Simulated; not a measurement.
# C2H7NSi (SMILES C=N[SiH2]C): HF/3-21G

What is the vertical ionisation energy of C2H7NSi at HF/3-21G? 

The calculation is run with an electronic-structure code.

63 further runs of the same task are left out: 63 set aside as unsound or not needed. Runs told in other sessions of the task aren't counted.

## Step 1: Starting point

C2H7NSi: 11 atoms, total charge 0, spin state singlet. SMILES: `C=N[SiH2]C`. Geometry: relaxed at PBE0-D4/def2-TZVP. This is one conformer, not always the lowest.

Bond lengths: C1–N2 1.257 Å, N2–Si3 1.747 Å, Si3–C4 1.862 Å, C1–H5 1.097 Å, C1–H6 1.103 Å, Si3–H7 1.497 Å, Si3–H8 1.486 Å, C4–H9 1.092 Å, C4–H10 1.093 Å, C4–H11 1.092 Å. Some angles: C1–N2–Si3 124.0°, N2–Si3–C4 108.8°, N2–C1–H5 120.4°, N2–C1–H6 124.2°, N2–Si3–H7 110.9°, N2–Si3–H8 106.9°, C4–Si3–H7 110.6°, C4–Si3–H8 110.8°, Si3–C4–H9 110.4°, Si3–C4–H10 110.6°.

## Step 2: A single-point energy at HF/3-21G

Input file molecule.yaml:

```yaml
crystal:
  periodic: [false, false, false]
  atoms:
    - {symbol: C, position_ang: [-0.763200, 2.027200, 0.389900]}
    - {symbol: N, position_ang: [-0.749500, 1.001600, -0.336400]}
    - {symbol: Si, position_ang: [-0.379200, -0.602800, 0.247400]}
    - {symbol: C, position_ang: [1.068600, -1.271000, -0.713200]}
    - {symbol: H, position_ang: [-0.997700, 3.009000, -0.039500]}
    - {symbol: H, position_ang: [-0.550300, 2.023600, 1.471900]}
    - {symbol: H, position_ang: [-0.075100, -0.581600, 1.713400]}
    - {symbol: H, position_ang: [-1.590400, -1.434700, 0.023400]}
    - {symbol: H, position_ang: [0.849500, -1.270200, -1.783000]}
    - {symbol: H, position_ang: [1.292800, -2.296000, -0.407900]}
    - {symbol: H, position_ang: [1.959900, -0.662200, -0.545500]}
basis:
  gaussian:
    orbitals: 3-21G.json
output:
  orbitals: {seedname: orbitals}
hamiltonian:
  xc: hf
accuracy: high
```

The basis set 3-21G is read from a file made from the Basis Set Exchange's data (not shown).

Launch:

```console
dft run molecule.yaml --threads 1 --pin off --max-ram 3480MiB --events-out events.jsonl --progress --plain --runs-dir runs
```

Log:

```text
Warning: RAYON_NUM_THREADS=1 ignored (pool sized by the plan → 1); use --threads N
Functional definition: HF
  name "HF"
  exchange = exact_x
  correlation = 0
1327 factors; integrals over basis functions are off by at most 7.9e-9 eV
mean field evaluation 1: about -11450.8633 eV, gradient 2.9e1 eV
mean field evaluation 2: about -11451.1986 eV, gradient 3.0e1 eV
mean field evaluation 4: about -11453.3484 eV, gradient 3.1e0 eV
mean field evaluation 8: about -11453.3906 eV, gradient 9.9e-2 eV
mean field evaluation 16: about -11453.3907 eV, gradient 1.5e-8 eV
mean field -11453.39067489 eV, -420.9043439153 hartree, gradient 1.5e-8 eV, S^2 0.000000; 0 other end points of the search recorded, 0 dependent functions left out
reference -11453.39067489 eV, -420.9043439153 hartree; 20, 20 occupied and 34, 34 virtual orbitals, 1327 factors
Total energy: -11453.39067489 eV, -420.9043439153 hartree
```

Wall time 0.98 s (1 thread of Arm Neoverse V1, shared host); peak memory 0.12 GiB.

## Step 3: The doublet cation, same level

Input file run.yaml:

```yaml
crystal:
  periodic: [false, false, false]
  atoms:
    - {symbol: C, position_ang: [-0.763200, 2.027200, 0.389900]}
    - {symbol: "N", position_ang: [-0.749500, 1.001600, -0.336400]}
    - {symbol: Si, position_ang: [-0.379200, -0.602800, 0.247400]}
    - {symbol: C, position_ang: [1.068600, -1.271000, -0.713200]}
    - {symbol: H, position_ang: [-0.997700, 3.009000, -0.039500]}
    - {symbol: H, position_ang: [-0.550300, 2.023600, 1.471900]}
    - {symbol: H, position_ang: [-0.075100, -0.581600, 1.713400]}
    - {symbol: H, position_ang: [-1.590400, -1.434700, 0.023400]}
    - {symbol: H, position_ang: [0.849500, -1.270200, -1.783000]}
    - {symbol: H, position_ang: [1.292800, -2.296000, -0.407900]}
    - {symbol: H, position_ang: [1.959900, -0.662200, -0.545500]}
basis:
  gaussian: {orbitals: 3-21G.json}
total_charge: 1
magnetization: {spin_polarized: true, initial_magnetization: 1}
hamiltonian: {xc: hf}
accuracy: high
output: {orbitals: {seedname: orbitals}}
```

The basis set 3-21G is read from a file made from the Basis Set Exchange's data (not shown).

Launch:

```console
dft run run.yaml --threads 1 --pin off --max-ram 3480MiB --events-out events.jsonl --progress --plain --runs-dir runs
```

Log:

```text
Warning: RAYON_NUM_THREADS=1 ignored (pool sized by the plan → 1); use --threads N
[... 4 set-up lines as earlier in the session ...]
1325 factors; integrals over basis functions are off by at most 7.9e-9 eV
mean field evaluation 1: about -11440.9547 eV, gradient 2.5e1 eV
mean field evaluation 2: about -11441.2954 eV, gradient 2.5e1 eV
mean field evaluation 4: about -11445.2059 eV, gradient 3.7e0 eV
mean field evaluation 8: about -11445.5057 eV, gradient 7.3e-1 eV
mean field evaluation 16: about -11445.5659 eV, gradient 4.1e-4 eV
mean field evaluation 32: about -11443.6584 eV, gradient 1.6e1 eV
mean field -11445.56587714 eV, -420.6167879018 hartree, gradient 2.6e-8 eV, S^2 0.901393; 0 other end points of the search recorded, 0 dependent functions left out
reference -11445.56587714 eV, -420.6167879018 hartree; 20, 19 occupied and 34, 35 virtual orbitals, 1325 factors
Total energy: -11445.56587714 eV, -420.6167879018 hartree
```

It took 1.5 s on 1 thread of Arm Neoverse V1, shared host; peak memory 0.15 GiB.

## Step 4: Outcome

At HF/3-21G:

| quantity | value |
| --- | --- |
| singlet C2H7NSi: total energy | -420.90434 Eh |
| singlet C2H7NSi: HOMO energy | -10.20 eV |
| singlet C2H7NSi: LUMO energy | 4.00 eV |
| singlet C2H7NSi: HOMO–LUMO gap | 14.20 eV |
| doublet cation: total energy | -420.61679 Eh |
| doublet cation: HOMO energy (highest over α and β) | -17.04 eV |
| doublet cation: LUMO energy (lowest over α and β) | -5.76 eV |
| doublet cation: ⟨S²⟩ | 0.901 |
| vertical ionisation energy (to the doublet cation) | 7.825 eV |

**Reading.** The vertical ionisation energy comes to 7.82 eV (755 kJ/mol). −ε(HOMO) before ionisation, 10.20 eV, is 2.38 eV above this ionisation energy. ⟨S²⟩ (doublet cation) is 0.90 where a pure doublet has 0.75: the reference is spin-contaminated.
